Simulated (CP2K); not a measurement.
# AlSiNH5F (SMILES [NH2][Al]([F])[SiH3]), step by step, part 2 of 2

CP2K 2026.2. Earlier steps stand in the parts before.

### Step 3. The doublet anion: energy and forces at IPEA1-xTB (run 2)

File run.inp:

```
&FORCE_EVAL
  METHOD Quickstep
  &DFT
    CHARGE -1
    MULTIPLICITY 2
    UKS T
    ! Quickstep
    &QS
      METHOD XTB
      EPS_DEFAULT 1.0E-10
      &XTB
        GFN_TYPE TBLITE
        &TBLITE
          METHOD IPEA1
        &END TBLITE
        CHECK_ATOMIC_CHARGES F
      &END XTB
    &END QS
    ! isolated system
    &POISSON
      PERIODIC NONE
      POISSON_SOLVER ANALYTIC
    &END POISSON
    ! SCF settings
    &SCF
      SCF_GUESS ATOMIC
      EPS_SCF 1.0E-06
      MAX_SCF 150
      ADDED_MOS 8
      &DIAGONALIZATION
        ALGORITHM STANDARD
      &END DIAGONALIZATION
      &MIXING
        METHOD DIRECT_P_MIXING
        ALPHA 0.4
      &END MIXING
      &SMEAR ON
        METHOD FERMI_DIRAC
        ELECTRONIC_TEMPERATURE [K] 300
      &END SMEAR
    &END SCF
    &PRINT
      &MOMENTS
        PERIODIC F
        REFERENCE COM
        MAX_MOMENT 1
      &END MOMENTS
      &MO ON
        ENERGIES T
        OCCUPATION_NUMBERS T
        NDIGITS 6
        &EACH
          QS_SCF 0
        &END EACH
        ADD_LAST NUMERIC
      &END MO
      &HIRSHFELD OFF
      &END HIRSHFELD
    &END PRINT
  &END DFT
  ! structure
  &SUBSYS
    ! box in angstrom
    &CELL
      ABC [angstrom] 19.6 21 19.2
      PERIODIC NONE
    &END CELL
    &COORD
      UNIT bohr
      N     19.8591507    23.5056437    17.1817773
      Al    19.3710383    20.3041000    18.0698314
      F     21.6723392    18.6330038    16.6231554
      Si    16.9333180    17.5338333    20.3509860
      H     18.8690817    25.0957992    17.6601690
      H     21.2784125    24.1238469    16.0193954
      H     15.9165414    15.5684747    18.7317949
      H     18.4650336    16.1356741    22.1436577
      H     14.7826566    18.4034947    21.8107673
    &END COORD
    &TOPOLOGY
      &CENTER_COORDINATES
      &END CENTER_COORDINATES
    &END TOPOLOGY
  &END SUBSYS
  &PRINT
    &FORCES ON
    &END FORCES
  &END PRINT
&END FORCE_EVAL

&GLOBAL
  PROJECT_NAME run
  RUN_TYPE ENERGY_FORCE
  PRINT_LEVEL MEDIUM
&END GLOBAL
```

Launch:

```sh
$ OMP_NUM_THREADS=1 cp2k.psmp run.inp > run.out
```

The log of the run, cut to the lines that bear on the results:

```text
CP2K| version string:                                       CP2K version 2026.2
[...]
 GLOBAL| Method name                                                        CP2K
[...]
 GLOBAL| Run type                                                   ENERGY_FORCE
[...]
                             - Atoms:                                          9
[...]
                             - Spherical basis functions:                     38
[...]
 Number of electrons:                                                         13
[...]
  *** SCF run converged in    83 steps ***
[...]
  Fermi energy:                                                -0.08871332829224
[...]
 TB_DIPOLE| Moment [Debye]          0.49100733       2.10578317      -0.71463427
 TB_DIPOLE| Derivative [a.u.]       0.00000000       0.00000000       0.00000000
[...]
 ENERGY| Total FORCE_EVAL ( QS ) energy [hartree]            -15.523477528084808
 FORCES| Atomic forces [hartree/bohr]
 FORCES|   Atom     x               y               z               |f|
 FORCES|      1  3.32717876E-03  7.11241370E-03 -3.57285312E-03   8.62680859E-03
 FORCES|      2 -1.62312642E-02 -6.21849764E-03  1.28977421E-02   2.16442926E-02
 FORCES|      3  8.10407372E-03 -3.14985447E-03 -5.49490120E-03   1.02855011E-02
 FORCES|      4  3.01796760E-03  3.28291107E-02 -7.77754007E-03   3.38725370E-02
 FORCES|      5 -5.53564061E-04  5.29140592E-04  3.20899978E-04   8.30300988E-04
 FORCES|      6  2.67293849E-04  9.46980945E-04 -3.63982709E-04   1.04914361E-03
 FORCES|      7 -7.42595105E-04 -1.57658957E-02  3.57563066E-03   1.61833263E-02
 FORCES|      8 -1.15461128E-03 -1.60230807E-02  3.27652886E-03   1.63953617E-02
 FORCES|      9  3.96552074E-03 -2.60317312E-04 -2.86152447E-03   4.89708506E-03
 FORCES| Sum    -2.36789754E-16 -2.37928167E-16  5.16080234E-17
 FORCES| Total atomic force                                       3.39621243E-16
[...]
```

It took 0.76 s on 1 thread of Arm Neoverse N1, shared host; peak memory 0.14 GiB.

### Step 4. The doublet anion: a geometry optimisation at IPEA1-xTB (run 3)

File gas.inp:

```
&global
   project gas
   run_type GEO_OPT
   print_level LOW
&end global

&force_eval
   method Quickstep
   &dft
      charge -1
      multiplicity 2
      uks T
      &qs
         method XTB
         eps_default 1.0E-10
         &xtb
            gfn_type TBLITE
            &tblite
               method IPEA1
            &end tblite
            check_atomic_charges F
         &end xtb
      &end qs
      # isolated system
      &poisson
         periodic NONE
         poisson_solver ANALYTIC
      &end poisson
      # self-consistent field
      &scf
         scf_guess ATOMIC
         eps_scf 1.0E-06
         max_scf 150
         added_mos 8
         &diagonalization
            algorithm STANDARD
         &end diagonalization
         &mixing
            method DIRECT_P_MIXING
            alpha 0.4
         &end mixing
         &smear ON
            method FERMI_DIRAC
            electronic_temperature [K] 300
         &end smear
      &end scf
      # extra output
      &print
         &moments
            periodic F
            reference COM
            max_moment 1
         &end moments
         &mulliken OFF
         &end mulliken
         &hirshfeld OFF
         &end hirshfeld
      &end print
   &end dft
   # atoms, cell and kinds
   &subsys
      # box in angstrom
      &cell
         abc 19.6 21 19.2
         periodic NONE
      &end cell
      &coord
         UNIT bohr
         N     19.8591507    23.5056437    17.1817773
         Al    19.3710383    20.3041000    18.0698314
         F     21.6723392    18.6330038    16.6231554
         Si    16.9333180    17.5338333    20.3509860
         H     18.8690817    25.0957992    17.6601690
         H     21.2784125    24.1238469    16.0193954
         H     15.9165414    15.5684747    18.7317949
         H     18.4650336    16.1356741    22.1436577
         H     14.7826566    18.4034947    21.8107673
      &end coord
      &topology
         &center_coordinates
         &end center_coordinates
      &end topology
   &end subsys
&end force_eval

# ionic moves
&motion
   &geo_opt
      optimizer BFGS
      max_iter 100
      max_force 4.5E-04
      rms_force 3.0E-04
   &end geo_opt
   # extra output
   &print
      &trajectory
         &each
            geo_opt 1
         &end each
      &end trajectory
      &forces ON
         &each
            geo_opt 1
         &end each
      &end forces
      &restart OFF
      &end restart
      &restart_history OFF
      &end restart_history
   &end print
&end motion
```

Launch:

```sh
$ OMP_NUM_THREADS=1 cp2k.psmp -i gas.inp > gas.out 2>&1
```

The log of the run, cut to the lines that bear on the results:

```text
CP2K| version string:                                       CP2K version 2026.2
[...]
 GLOBAL| Method name                                                        CP2K
[...]
 GLOBAL| Run type                                                        GEO_OPT
[...]
                             - Atoms:                                          9
[...]
                             - Spherical basis functions:                     38
[...]
 Number of electrons:                                                         13
[...]
  *** SCF run converged in    83 steps ***
[...]
 ENERGY| Total FORCE_EVAL ( QS ) energy [hartree]            -15.523477528084808
[...]
 OPT| Step number                                                              0
[...]
 OPT| Total energy [hartree]                                      -15.5234775281
[...]
 OPT| Step number                                                             56
[...]
 OPT| Total energy [hartree]                                      -15.5654095300
[...]
 OPT| Step number                                                             57
[...]
 OPT| Total energy [hartree]                                      -15.5654095847
[...]
 ***                    GEOMETRY OPTIMIZATION COMPLETED                      ***
[...]
  *** SCF run converged in     3 steps ***
[...]
  Fermi energy:                                                -0.17256233617311
[...]
 TB_DIPOLE| Moment [Debye]         -0.05386244       2.95680439      -1.20339751
 TB_DIPOLE| Derivative [a.u.]       0.00000000       0.00000000       0.00000000
 ENERGY| Total FORCE_EVAL ( QS ) energy [hartree]            -15.565409584705973
[...]
```

It took 4.2 s on 1 thread of Arm Neoverse N1, shared host; peak memory 0.14 GiB.

### Step 5. Energy and forces at IPEA1-xTB (run 4)

File molecule.inp:

```
&GLOBAL
  PROJECT molecule
  RUN_TYPE ENERGY_FORCE
  PRINT_LEVEL MEDIUM
&END GLOBAL

&FORCE_EVAL
  METHOD Quickstep
  &DFT
    CHARGE 0
    MULTIPLICITY 1
    &QS
      METHOD XTB
      EPS_DEFAULT 1.0E-10
      &XTB
        GFN_TYPE TBLITE
        &TBLITE
          METHOD IPEA1
        &END TBLITE
        CHECK_ATOMIC_CHARGES F
      &END XTB
    &END QS
    &POISSON
      PERIODIC NONE
      POISSON_SOLVER ANALYTIC
    &END POISSON
    &SCF
      SCF_GUESS ATOMIC
      EPS_SCF 1.0E-06
      MAX_SCF 150
      ADDED_MOS 2
      &DIAGONALIZATION
        ALGORITHM STANDARD
      &END DIAGONALIZATION
      &MIXING
        METHOD DIRECT_P_MIXING
        ALPHA 0.4
      &END MIXING
      &SMEAR ON
        METHOD FERMI_DIRAC
        ELECTRONIC_TEMPERATURE [K] 300
      &END SMEAR
    &END SCF
    &PRINT
      &MOMENTS
        PERIODIC F
        REFERENCE COM
        MAX_MOMENT 1
      &END MOMENTS
      &MO ON
        ENERGIES T
        OCCUPATION_NUMBERS T
        NDIGITS 6
        &EACH
          QS_SCF 0
        &END EACH
        ADD_LAST NUMERIC
      &END MO
      &HIRSHFELD OFF
      &END HIRSHFELD
    &END PRINT
  &END DFT
  &SUBSYS
    &CELL
      ABC [angstrom] 19.6 21.2 19.9
      PERIODIC NONE
    &END CELL
    &COORD
      UNIT bohr
      N     20.4390170    22.9856251    16.6024043
      Al    18.8939070    19.8531225    16.3053507
      F     21.4163021    18.2459067    14.7597305
      Si    17.5841832    17.1203272    19.6485351
      H     19.6288082    24.6372118    17.2140690
      H     21.8271115    23.5650473    15.3776029
      H     17.1956063    14.8817425    18.1082722
      H     17.8117723    15.7315731    22.0438064
      H     14.9773948    17.8737100    20.0701254
    &END COORD
    &TOPOLOGY
      &CENTER_COORDINATES
      &END CENTER_COORDINATES
    &END TOPOLOGY
  &END SUBSYS
  &PRINT
    &FORCES ON
    &END FORCES
  &END PRINT
&END FORCE_EVAL
```

Launch:

```sh
$ OMP_NUM_THREADS=1 cp2k.psmp molecule.inp > molecule.out
```

The log of the run, cut to the lines that bear on the results:

```text
CP2K| version string:                                       CP2K version 2026.2
[...]
 GLOBAL| Method name                                                        CP2K
[...]
 GLOBAL| Run type                                                   ENERGY_FORCE
[...]
                             - Atoms:                                          9
[...]
                             - Spherical basis functions:                     38
[...]
 Number of electrons:                                                         24
[...]
  *** SCF run converged in    18 steps ***
[...]
  Fermi energy:                                                -0.35708337011914
[...]
 TB_DIPOLE| Moment [Debye]         -1.96136768       1.63174334       1.61742088
 TB_DIPOLE| Derivative [a.u.]       0.00000000       0.00000000       0.00000000
[...]
 ENERGY| Total FORCE_EVAL ( QS ) energy [hartree]            -15.317971219913092
 FORCES| Atomic forces [hartree/bohr]
 FORCES|   Atom     x               y               z               |f|
 FORCES|      1 -1.28625203E-02 -1.34033074E-02 -2.54334513E-03   1.87499782E-02
 FORCES|      2  4.13399161E-02  3.75880016E-03  2.02596251E-02   4.61905797E-02
 FORCES|      3 -1.80693447E-02  5.21861863E-03  4.92657560E-03   1.94423852E-02
 FORCES|      4 -2.09364766E-02 -5.23638157E-03 -1.62864986E-02   2.70371186E-02
 FORCES|      5 -1.03018264E-04 -1.00097264E-03 -7.63292191E-04   1.26300196E-03
 FORCES|      6 -1.43789726E-03 -8.69129387E-04 -5.85600594E-04   1.77928707E-03
 FORCES|      7  1.13090470E-03 -4.55687054E-03 -2.64610430E-03   5.38942321E-03
 FORCES|      8  1.52606467E-02  1.39070416E-02 -4.44495468E-03   2.11199139E-02
 FORCES|      9 -4.32221039E-03  2.18220117E-03  2.08359479E-03   5.27113573E-03
 FORCES| Sum    -1.42247325E-16  3.25260652E-17 -8.28330460E-17
 FORCES| Total atomic force                                       1.67790226E-16
[...]
```

Wall time 0.48 s (1 thread of Arm Neoverse N1, shared host); peak memory 0.14 GiB.

### Step 6. Outcome

What follows sums up all 2 parts.

```
                                                   quantity                                   value
                  run 1, IPEA1-xTB: total energy at the end                            -15.35536 Eh
run 1, IPEA1-xTB: dipole moment (from atomic charges alone)                                  2.79 D
                             run 4, IPEA1-xTB: total energy                            -15.31797 Eh
run 4, IPEA1-xTB: dipole moment (from atomic charges alone)                                  3.02 D
                              run 4, IPEA1-xTB: HOMO energy                               -11.39 eV
                              run 4, IPEA1-xTB: LUMO energy                                -8.82 eV
                            run 4, IPEA1-xTB: HOMO–LUMO gap                                 2.57 eV
                 run 4, IPEA1-xTB: largest force on an atom                              2.375 eV/Å
                                       doublet anion, run 2  no result (the spin typed was ignored)
                                       doublet anion, run 3  no result (the spin typed was ignored)
```

What this shows: The dipole (run 1, IPEA1-xTB) comes from point charges on the atoms alone, without atomic dipoles, so it is partial. The largest force (run 4, IPEA1-xTB) is 2.38 eV/Å: the shape isn't a stationary point for this species at this level. The optimisation (run 1, IPEA1-xTB) took 68 steps and changed the energy by -0.520 eV. The dipole (run 4, IPEA1-xTB) comes from point charges on the atoms alone, without atomic dipoles, so it is partial. 2 of the 4 runs ended normally but are set aside, since settings or state are in doubt.
